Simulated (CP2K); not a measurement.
**A workflow on Si3H5OF (SMILES F[SiH]1O[SiH2][SiH2]1)**

Wanted: a geometry optimisation (GFN1-xTB), then a structure relaxation (GFN1-xTB), then a geometry optimisation (GFN1-xTB), then a geometry optimisation (GFN1-xTB), then a geometry optimisation (GFN1-xTB), then a geometry optimisation (GFN1-xTB) of Si3H5OF. 

The calculation is run with CP2K 2026.2.

5 further runs of the same task are left out: 2 that didn't finish, 3 set aside as unsound or not needed.

**1. The molecule**

Si3H5OF: 10 atoms, total charge 0, spin state singlet. SMILES: `F[SiH]1O[SiH2][SiH2]1`. One bond was lengthened or shortened from a relaxed shape. The run starts from this shape.

Bond lengths: F1–Si2 1.614 Å, Si2–O3 1.654 Å, O3–Si4 1.664 Å, Si2–Si5 2.328 Å, Si4–Si5 2.354 Å, Si2–H6 1.450 Å, Si4–H7 1.462 Å, Si4–H8 1.462 Å, Si5–H9 1.470 Å, Si5–H10 1.471 Å. Some angles: F1–Si2–O3 105.8°, F1–Si2–Si5 114.0°, O3–Si2–Si5 86.5°, Si2–O3–Si4 114.8°, O3–Si4–Si5 85.4°, Si2–Si5–Si4 73.3°, F1–Si2–H6 103.2°, O3–Si2–H6 106.5°, Si5–Si2–H6 135.5°, O3–Si4–H7 105.4°.

**2. A structure relaxation at GFN1-xTB (held atoms (3, 2), held value 1.6537 angstrom, restraint k 0.5 a.u.) (run 1)**

The input, mol.inp:

```
&GLOBAL
 PROJECT mol
 RUN_TYPE GEO_OPT
 PRINT_LEVEL LOW
&END GLOBAL
&FORCE_EVAL
 METHOD Quickstep
 &DFT
  ! Quickstep
  &QS
   METHOD XTB
   EPS_DEFAULT 1.0E-10
   &XTB
    GFN_TYPE TBLITE
    &TBLITE
     METHOD GFN1
    &END TBLITE
    CHECK_ATOMIC_CHARGES F
   &END XTB
  &END QS
  ! isolated system
  &POISSON
   PERIODIC NONE
   POISSON_SOLVER ANALYTIC
  &END POISSON
  ! self-consistent field
  &SCF
   SCF_GUESS ATOMIC
   EPS_SCF 1.0E-06
   MAX_SCF 150
   ADDED_MOS 2
   &DIAGONALIZATION
    ALGORITHM STANDARD
   &END DIAGONALIZATION
   &MIXING
    METHOD DIRECT_P_MIXING
    ALPHA 0.4
   &END MIXING
   &SMEAR ON
    METHOD FERMI_DIRAC
    ELECTRONIC_TEMPERATURE [K] 300
   &END SMEAR
  &END SCF
  ! extra output
  &PRINT
   &MOMENTS
    PERIODIC F
    REFERENCE COM
    MAX_MOMENT 1
   &END MOMENTS
   &MULLIKEN OFF
   &END MULLIKEN
   &HIRSHFELD OFF
   &END HIRSHFELD
  &END PRINT
 &END DFT
 &SUBSYS
  &CELL
   ABC 16.6 16.5 16.9
   PERIODIC NONE
  &END CELL
  &COORD
   F     -0.784960    -0.386690     2.444420
   Si    -1.013441     0.283246     0.993584
   O     -0.974550    -0.964950    -0.090490
   Si     0.342290    -0.964510    -1.107770
   Si     0.942920     1.035080    -0.019580
   H     -2.389280     0.736690     1.050260
   H     -0.211310    -0.954420    -2.460560
   H      1.063760    -2.210750    -0.856030
   H      2.167020     1.114440     0.790450
   H      0.857540     2.311870    -0.744260
  &END COORD
  &TOPOLOGY
   &CENTER_COORDINATES
   &END CENTER_COORDINATES
  &END TOPOLOGY
  &COLVAR
   &DISTANCE
    ATOMS 3 2
   &END DISTANCE
  &END COLVAR
 &END SUBSYS
&END FORCE_EVAL
&MOTION
 &GEO_OPT
  OPTIMIZER BFGS
  MAX_ITER 100
  MAX_FORCE 0.001
  RMS_FORCE 6.7E-04
 &END GEO_OPT
 &CONSTRAINT
  &COLLECTIVE
   COLVAR 1
   INTERMOLECULAR T
   TARGET [angstrom] 1.6537
   &RESTRAINT
    K 0.5
   &END RESTRAINT
  &END COLLECTIVE
 &END CONSTRAINT
 &PRINT
  &TRAJECTORY
   &EACH
    GEO_OPT 1
   &END EACH
  &END TRAJECTORY
  &FORCES ON
   &EACH
    GEO_OPT 1
   &END EACH
  &END FORCES
  &RESTART OFF
  &END RESTART
  &RESTART_HISTORY OFF
  &END RESTART_HISTORY
 &END PRINT
&END MOTION
```

Launch:

```bash
$ OMP_NUM_THREADS=1 cp2k.psmp -i mol.inp > mol.out 2>&1
```

The log of the run:

```text
CP2K| version string:                                       CP2K version 2026.2
[...]
 GLOBAL| Method name                                                        CP2K
[...]
 GLOBAL| Run type                                                        GEO_OPT
[...]
                             - Atoms:                                         10
[...]
                             - Spherical basis functions:                     45
[...]
 Number of electrons:                                                         30
[...]
  *** SCF run converged in    14 steps ***
[...]
 ENERGY| Total FORCE_EVAL ( QS ) energy [hartree]            -18.277537385796162
[...]
 OPT| Step number                                                              0
[...]
 OPT| Total energy [hartree]                                      -18.2775373858
[...]
 OPT| Step number                                                             12
[...]
 OPT| Total energy [hartree]                                      -18.2802880682
[...]
 OPT| Step number                                                             13
[...]
 OPT| Total energy [hartree]                                      -18.2802889531
[...]
 ***                    GEOMETRY OPTIMIZATION COMPLETED                      ***
[...]
  *** SCF run converged in     1 steps ***
[...]
  Fermi energy:                                                -0.29779650187031
[...]
 TB_DIPOLE| Moment [Debye]          0.95743223       1.59843426      -1.21312269
 TB_DIPOLE| Derivative [a.u.]       0.00000000       0.00000000       0.00000000
 ENERGY| Total FORCE_EVAL ( QS ) energy [hartree]            -18.280288953127130
[...]
```

Run time: 1.2 s. Hardware: 1 thread of Intel Xeon 6975P-C (Granite Rapids), shared host; peak memory 0.19 GiB.

Steps, from the record of the run:

| step | energy from the first frame kept (eV) |
| --- | --- |
| 1 | 0.0000 |
| 2 | -0.0237 |
| 3 | -0.0331 |
| 4 | -0.0345 |
| 5 | -0.0351 |
| 6 | -0.0353 |
| 7 | -0.0356 |
| 8 | -0.0360 |
| 9 | -0.0363 |
| 10 | -0.0366 |
| 11 | -0.0367 |
| 12 | -0.0368 |
| 13 | -0.0368 |
| 14 | -0.0368 |

After the run. Bond lengths: F1–Si2 1.598 Å, Si2–O3 1.661 Å, O3–Si4 1.679 Å, Si2–Si5 2.373 Å, Si4–Si5 2.360 Å, Si2–H6 1.451 Å, Si4–H7 1.459 Å, Si4–H8 1.458 Å, Si5–H9 1.470 Å, Si5–H10 1.471 Å. Some angles: F1–Si2–O3 109.9°, F1–Si2–Si5 119.0°, O3–Si2–Si5 83.7°, Si2–O3–Si4 118.0°, O3–Si4–Si5 83.8°, Si2–Si5–Si4 74.4°, F1–Si2–H6 101.9°, O3–Si2–H6 106.1°, Si5–Si2–H6 132.1°, O3–Si4–H7 106.6°.

**3. A structure relaxation at GFN1-xTB (held atoms (3, 2), held value 2.0671 angstrom, restraint k 0.5 a.u.) (run 2)**

The input, molecule.inp:

```
&GLOBAL
  PROJECT molecule
  RUN_TYPE GEO_OPT
  PRINT_LEVEL LOW
&END GLOBAL

&MOTION
  &GEO_OPT
    OPTIMIZER BFGS
    MAX_ITER 100
    MAX_FORCE 0.001
    RMS_FORCE 6.7E-04
  &END GEO_OPT
  &CONSTRAINT
    &COLLECTIVE
      COLVAR 1
      INTERMOLECULAR T
      TARGET [angstrom] 2.0671
      &RESTRAINT
        K 0.5
      &END RESTRAINT
    &END COLLECTIVE
  &END CONSTRAINT
  &PRINT
    &TRAJECTORY
      &EACH
        GEO_OPT 1
      &END EACH
    &END TRAJECTORY
    &FORCES ON
      &EACH
        GEO_OPT 1
      &END EACH
    &END FORCES
    &RESTART OFF
    &END RESTART
    &RESTART_HISTORY OFF
    &END RESTART_HISTORY
  &END PRINT
&END MOTION

&FORCE_EVAL
  METHOD Quickstep
  &DFT
    &QS
      METHOD XTB
      EPS_DEFAULT 1.0E-10
      &XTB
        GFN_TYPE TBLITE
        &TBLITE
          METHOD GFN1
        &END TBLITE
        CHECK_ATOMIC_CHARGES F
      &END XTB
    &END QS
    &POISSON
      PERIODIC NONE
      POISSON_SOLVER ANALYTIC
    &END POISSON
    &SCF
      SCF_GUESS ATOMIC
      EPS_SCF 1.0E-06
      MAX_SCF 150
      ADDED_MOS 2
      &DIAGONALIZATION
        ALGORITHM STANDARD
      &END DIAGONALIZATION
      &MIXING
        METHOD DIRECT_P_MIXING
        ALPHA 0.4
      &END MIXING
      &SMEAR ON
        METHOD FERMI_DIRAC
        ELECTRONIC_TEMPERATURE [K] 300
      &END SMEAR
    &END SCF
    &PRINT
      &MOMENTS
        PERIODIC F
        REFERENCE COM
        MAX_MOMENT 1
      &END MOMENTS
      &MULLIKEN OFF
      &END MULLIKEN
      &HIRSHFELD OFF
      &END HIRSHFELD
    &END PRINT
  &END DFT
  &SUBSYS
    &CELL
      ABC 16.6 16.5 16.9
      PERIODIC NONE
    &END CELL
    &COORD
      F     -0.784960    -0.386690     2.444420
      Si    -1.023163     0.595277     1.264586
      O     -0.974550    -0.964950    -0.090490
      Si     0.342290    -0.964510    -1.107770
      Si     0.942920     1.035080    -0.019580
      H     -2.389280     0.736690     1.050260
      H     -0.211310    -0.954420    -2.460560
      H      1.063760    -2.210750    -0.856030
      H      2.167020     1.114440     0.790450
      H      0.857540     2.311870    -0.744260
    &END COORD
    &TOPOLOGY
      &CENTER_COORDINATES
      &END CENTER_COORDINATES
    &END TOPOLOGY
    &COLVAR
      &DISTANCE
        ATOMS 3 2
      &END DISTANCE
    &END COLVAR
  &END SUBSYS
&END FORCE_EVAL
```

Launch:

```bash
$ OMP_NUM_THREADS=1 cp2k.psmp -i molecule.inp -o molecule.out
```

The log of the run:

```text
CP2K| version string:                                       CP2K version 2026.2
[...]
 GLOBAL| Method name                                                        CP2K
[...]
 GLOBAL| Run type                                                        GEO_OPT
[...]
                             - Atoms:                                         10
[...]
                             - Spherical basis functions:                     45
[...]
 Number of electrons:                                                         30
[...]
  *** SCF run converged in    19 steps ***
[...]
 ENERGY| Total FORCE_EVAL ( QS ) energy [hartree]            -18.249841231530318
[...]
 OPT| Step number                                                              0
[...]
 OPT| Total energy [hartree]                                      -18.2498412315
[...]
 OPT| Step number                                                             18
[...]
 OPT| Total energy [hartree]                                      -18.2620676830
[...]
 OPT| Step number                                                             19
[...]
 OPT| Total energy [hartree]                                      -18.2620682466
[...]
 ***                    GEOMETRY OPTIMIZATION COMPLETED                      ***
[...]
  *** SCF run converged in     1 steps ***
[...]
  Fermi energy:                                                -0.29924020490955
[...]
 TB_DIPOLE| Moment [Debye]          0.91257007       2.48654012      -0.18291662
 TB_DIPOLE| Derivative [a.u.]       0.00000000       0.00000000       0.00000000
 ENERGY| Total FORCE_EVAL ( QS ) energy [hartree]            -18.262068246619965
[...]
```

Wall time 1.3 s (1 thread of Intel Xeon 6975P-C (Granite Rapids), shared host); peak memory 0.19 GiB.

The path in brief:

| step | energy from the first frame kept (eV) |
| --- | --- |
| 1 | 0.0000 |
| 2 | -0.9223 |
| 3 | -0.9513 |
| 4 | -0.9641 |
| 5 | -0.9676 |
| 6 | -0.9705 |
| 7 | -0.9717 |
| 8 | -0.9723 |
| 9 | -0.9726 |
| 10 | -0.9728 |
| 11 | -0.9730 |
| 12 | -0.9733 |
| 13 | -0.9734 |
| 14 | -0.9735 |
| 15 | -0.9736 |
| 16 | -0.9737 |
| 17 | -0.9737 |
| 18 | -0.9737 |
| 19 | -0.9738 |
| 20 | -0.9738 |

After the run. Bond lengths: F1–Si2 1.589 Å, Si2–O3 2.046 Å, O3–Si4 1.620 Å, Si2–Si5 2.383 Å, Si4–Si5 2.354 Å, Si2–H6 1.451 Å, Si4–H7 1.457 Å, Si4–H8 1.456 Å, Si5–H9 1.472 Å, Si5–H10 1.474 Å. Some angles: F1–Si2–O3 106.6°, F1–Si2–Si5 120.9°, O3–Si2–Si5 78.3°, Si2–O3–Si4 112.9°, O3–Si4–Si5 87.9°, Si2–Si5–Si4 80.6°, F1–Si2–H6 101.9°, O3–Si2–H6 96.5°, Si5–Si2–H6 136.7°, O3–Si4–H7 110.0°.

**4. A geometry optimisation at GFN1-xTB (held atoms (3, 2), held value 2.4805 angstrom, restraint k 0.5 a.u.) (run 3)**

The input, calc.inp:

```
&GLOBAL
    PROJECT calc
    RUN_TYPE GEO_OPT
    PRINT_LEVEL LOW
&END GLOBAL
&FORCE_EVAL
    METHOD QS
    &DFT
        &QS
            METHOD XTB
            EPS_DEFAULT 1.0E-10
            &XTB
                GFN_TYPE TBLITE
                &TBLITE
                    METHOD GFN1
                &END TBLITE
                CHECK_ATOMIC_CHARGES F
            &END XTB
        &END QS
        &POISSON
            PERIODIC NONE
            POISSON_SOLVER ANALYTIC
        &END POISSON
        &SCF
            SCF_GUESS ATOMIC
            EPS_SCF 1.0E-06
            MAX_SCF 150
            ADDED_MOS 2
            &DIAGONALIZATION
                ALGORITHM STANDARD
            &END DIAGONALIZATION
            &MIXING
                METHOD DIRECT_P_MIXING
                ALPHA 0.4
            &END MIXING
            &SMEAR ON
                METHOD FERMI_DIRAC
                ELECTRONIC_TEMPERATURE [K] 300
            &END SMEAR
        &END SCF
        &PRINT
            &MOMENTS
                PERIODIC F
                REFERENCE COM
                MAX_MOMENT 1
            &END MOMENTS
            &MULLIKEN OFF
            &END MULLIKEN
            &HIRSHFELD OFF
            &END HIRSHFELD
        &END PRINT
    &END DFT
    &SUBSYS
        &CELL
            ABC 16.6 16.5 16.9
            PERIODIC NONE
        &END CELL
        &COORD
            F     -0.784960    -0.386690     2.444420
            Si    -1.032885     0.907307     1.535589
            O     -0.974550    -0.964950    -0.090490
            Si     0.342290    -0.964510    -1.107770
            Si     0.942920     1.035080    -0.019580
            H     -2.389280     0.736690     1.050260
            H     -0.211310    -0.954420    -2.460560
            H      1.063760    -2.210750    -0.856030
            H      2.167020     1.114440     0.790450
            H      0.857540     2.311870    -0.744260
        &END COORD
        &TOPOLOGY
            &CENTER_COORDINATES
            &END CENTER_COORDINATES
        &END TOPOLOGY
        &COLVAR
            &DISTANCE
                ATOMS 3 2
            &END DISTANCE
        &END COLVAR
    &END SUBSYS
&END FORCE_EVAL
&MOTION
    &GEO_OPT
        OPTIMIZER BFGS
        MAX_ITER 100
        MAX_FORCE 0.001
        RMS_FORCE 6.7E-04
    &END GEO_OPT
    &CONSTRAINT
        &COLLECTIVE
            COLVAR 1
            INTERMOLECULAR T
            TARGET [angstrom] 2.4805
            &RESTRAINT
                K 0.5
            &END RESTRAINT
        &END COLLECTIVE
    &END CONSTRAINT
    &PRINT
        &TRAJECTORY
            &EACH
                GEO_OPT 1
            &END EACH
        &END TRAJECTORY
        &FORCES ON
            &EACH
                GEO_OPT 1
            &END EACH
        &END FORCES
        &RESTART OFF
        &END RESTART
        &RESTART_HISTORY OFF
        &END RESTART_HISTORY
    &END PRINT
&END MOTION
```

Launch:

```bash
$ OMP_NUM_THREADS=1 cp2k.psmp -i calc.inp > calc.out 2>&1
```

The log of the run:

```text
CP2K| version string:                                       CP2K version 2026.2
[...]
 GLOBAL| Method name                                                        CP2K
[...]
 GLOBAL| Run type                                                        GEO_OPT
[...]
                             - Atoms:                                         10
[...]
                             - Spherical basis functions:                     45
[...]
 Number of electrons:                                                         30
[...]
  *** SCF run converged in    80 steps ***
[...]
 ENERGY| Total FORCE_EVAL ( QS ) energy [hartree]            -17.993031772705859
[...]
 OPT| Step number                                                              0
[...]
 OPT| Total energy [hartree]                                      -17.9930317727
[...]
 OPT| Step number                                                             81
[...]
 OPT| Total energy [hartree]                                      -18.1596119938
[...]
 OPT| Step number                                                             82
[...]
 OPT| Total energy [hartree]                                      -18.1596121149
[...]
 ***                    GEOMETRY OPTIMIZATION COMPLETED                      ***
[...]
  *** SCF run converged in     1 steps ***
[...]
  Fermi energy:                                                -0.38367970206540
[...]
 TB_DIPOLE| Moment [Debye]          3.34334026      -2.65725997      -6.59082996
 TB_DIPOLE| Derivative [a.u.]       0.00000000       0.00000000       0.00000000
 ENERGY| Total FORCE_EVAL ( QS ) energy [hartree]            -18.159612114853353
[...]
```

Run time: 3.6 s. Hardware: 1 thread of Intel Xeon 6975P-C (Granite Rapids), shared host; peak memory 0.19 GiB.

Step by step:

| step | energy from the first frame kept (eV) |
| --- | --- |
| 1 | 0.0000 |
| 5 | -4.9317 |
| 9 | -5.1682 |
| 13 | -5.3007 |
| 17 | -5.5108 |
| 21 | -5.6820 |
| 25 | -5.9136 |
| 29 | -6.0126 |
| 33 | -6.4905 |
| 37 | -6.8940 |
| 41 | -7.7089 |
| 45 | -7.8472 |
| 49 | -8.0264 |
| 53 | -8.0524 |
| 57 | -8.0811 |
| 61 | -8.1041 |
| 65 | -8.1233 |
| 69 | -8.1278 |
| 73 | -8.1296 |
| 77 | -8.1304 |
| 81 | -8.1304 |
| 83 | -8.1304 |

After the run. Bond lengths: F1–Si2 1.753 Å, F1–Si4 1.764 Å, O3–Si4 1.620 Å, Si2–Si5 2.295 Å, O3–Si5 1.683 Å, Si2–H6 1.426 Å, Si4–H7 1.434 Å, Si4–H8 1.433 Å, Si5–H9 1.446 Å, Si5–H10 1.447 Å. Some angles: F1–Si2–Si5 102.7°, Si2–F1–Si4 110.3°, F1–Si4–O3 90.7°, Si4–O3–Si5 147.5°, Si2–Si5–O3 76.1°, F1–Si2–H6 92.2°, Si5–Si2–H6 121.1°, F1–Si4–H7 103.4°, F1–Si4–H8 105.3°, O3–Si4–H7 114.3°.

**5. A geometry optimisation at GFN1-xTB (held atoms (3, 2), held value 2.8939 angstrom, restraint k 0.5 a.u.) (run 4)**

The input, mol.inp:

```
&GLOBAL
   PROJECT mol
   RUN_TYPE GEO_OPT
   PRINT_LEVEL LOW
&END GLOBAL

&FORCE_EVAL
   METHOD QS
   &DFT
      CHARGE 0
      MULTIPLICITY 1
      &QS
         METHOD XTB
         EPS_DEFAULT 1.0E-10
         &XTB
            GFN_TYPE TBLITE
            &TBLITE
               METHOD GFN1
            &END TBLITE
            CHECK_ATOMIC_CHARGES F
         &END XTB
      &END QS
      &POISSON
         PERIODIC NONE
         POISSON_SOLVER ANALYTIC
      &END POISSON
      &SCF
         SCF_GUESS ATOMIC
         EPS_SCF 1.0E-06
         MAX_SCF 150
         ADDED_MOS 2
         &DIAGONALIZATION
            ALGORITHM STANDARD
         &END DIAGONALIZATION
         &MIXING
            METHOD DIRECT_P_MIXING
            ALPHA 0.4
         &END MIXING
         &SMEAR ON
            METHOD FERMI_DIRAC
            ELECTRONIC_TEMPERATURE [K] 300
         &END SMEAR
      &END SCF
      &PRINT
         &MOMENTS
            PERIODIC F
            REFERENCE COM
            MAX_MOMENT 1
         &END MOMENTS
         &MULLIKEN OFF
         &END MULLIKEN
         &HIRSHFELD OFF
         &END HIRSHFELD
      &END PRINT
   &END DFT
   &SUBSYS
      &CELL
         ABC [angstrom] 16.6 16.5 16.9
         PERIODIC NONE
      &END CELL
      &COORD
         F     -0.784960    -0.386690     2.444420
         Si    -1.042607     1.219337     1.806591
         O     -0.974550    -0.964950    -0.090490
         Si     0.342290    -0.964510    -1.107770
         Si     0.942920     1.035080    -0.019580
         H     -2.389280     0.736690     1.050260
         H     -0.211310    -0.954420    -2.460560
         H      1.063760    -2.210750    -0.856030
         H      2.167020     1.114440     0.790450
         H      0.857540     2.311870    -0.744260
      &END COORD
      &TOPOLOGY
         &CENTER_COORDINATES
         &END CENTER_COORDINATES
      &END TOPOLOGY
      &COLVAR
         &DISTANCE
            ATOMS 3 2
         &END DISTANCE
      &END COLVAR
   &END SUBSYS
&END FORCE_EVAL

&MOTION
   &GEO_OPT
      OPTIMIZER BFGS
      MAX_ITER 100
      MAX_FORCE 0.001
      RMS_FORCE 6.7E-04
   &END GEO_OPT
   &CONSTRAINT
      &COLLECTIVE
         COLVAR 1
         INTERMOLECULAR T
         TARGET [angstrom] 2.8939
         &RESTRAINT
            K 0.5
         &END RESTRAINT
      &END COLLECTIVE
   &END CONSTRAINT
   &PRINT
      &TRAJECTORY
         &EACH
            GEO_OPT 1
         &END EACH
      &END TRAJECTORY
      &FORCES ON
         &EACH
            GEO_OPT 1
         &END EACH
      &END FORCES
      &RESTART OFF
      &END RESTART
      &RESTART_HISTORY OFF
      &END RESTART_HISTORY
   &END PRINT
&END MOTION
```

Launch:

```bash
$ OMP_NUM_THREADS=1 cp2k.psmp mol.inp > mol.out
```

The log of the run:

```text
CP2K| version string:                                       CP2K version 2026.2
[...]
 GLOBAL| Method name                                                        CP2K
[...]
 GLOBAL| Run type                                                        GEO_OPT
[...]
                             - Atoms:                                         10
[...]
                             - Spherical basis functions:                     45
[...]
 Number of electrons:                                                         30
[...]
  *** SCF run converged in    72 steps ***
[...]
 ENERGY| Total FORCE_EVAL ( QS ) energy [hartree]            -17.939376456330578
[...]
 OPT| Step number                                                              0
[...]
 OPT| Total energy [hartree]                                      -17.9393764563
[...]
 OPT| Step number                                                             67
[...]
 OPT| Total energy [hartree]                                      -18.1797230419
[...]
 OPT| Step number                                                             68
[...]
 OPT| Total energy [hartree]                                      -18.1797234571
[...]
 ***                    GEOMETRY OPTIMIZATION COMPLETED                      ***
[...]
  *** SCF run converged in     1 steps ***
[...]
  Fermi energy:                                                -0.40376392031704
[...]
 TB_DIPOLE| Moment [Debye]          1.82299095      -3.78640693      -8.10691065
 TB_DIPOLE| Derivative [a.u.]       0.00000000       0.00000000       0.00000000
 ENERGY| Total FORCE_EVAL ( QS ) energy [hartree]            -18.179723457119756
[...]
```

Run time: 2.9 s. Hardware: 1 thread of Intel Xeon 6975P-C (Granite Rapids), shared host; peak memory 0.19 GiB.

Steps, from the record of the run:

| step | energy from the first frame kept (eV) |
| --- | --- |
| 1 | 0.0000 |
| 4 | -2.6829 |
| 7 | -5.2808 |
| 10 | -5.5326 |
| 13 | 1.3748 |
| 16 | -2.1071 |
| 19 | -6.5281 |
| 22 | -6.8016 |
| 25 | -6.9112 |
| 28 | -7.0922 |
| 31 | -7.2865 |
| 34 | -7.4594 |
| 37 | -7.8069 |
| 40 | -8.4132 |
| 43 | -8.5940 |
| 46 | -8.7020 |
| 49 | -8.7309 |
| 52 | -8.7401 |
| 55 | -8.7470 |
| 58 | -8.7516 |
| 61 | -8.7533 |
| 64 | -8.7541 |
| 67 | -8.7542 |
| 69 | -8.7542 |

After the run. Bond lengths: F1–Si2 1.729 Å, F1–Si4 1.778 Å, O3–Si4 1.619 Å, Si2–Si5 2.352 Å, O3–Si5 1.681 Å, Si2–H6 1.424 Å, Si4–H7 1.434 Å, Si4–H8 1.433 Å, Si5–H9 1.447 Å, Si5–H10 1.448 Å. Some angles: F1–Si2–Si5 93.1°, Si2–F1–Si4 126.7°, F1–Si4–O3 92.6°, Si4–O3–Si5 136.8°, Si2–Si5–O3 90.4°, F1–Si2–H6 96.4°, Si5–Si2–H6 108.5°, F1–Si4–H7 103.3°, F1–Si4–H8 103.5°, O3–Si4–H7 113.9°.

[end of part 1 of 2]
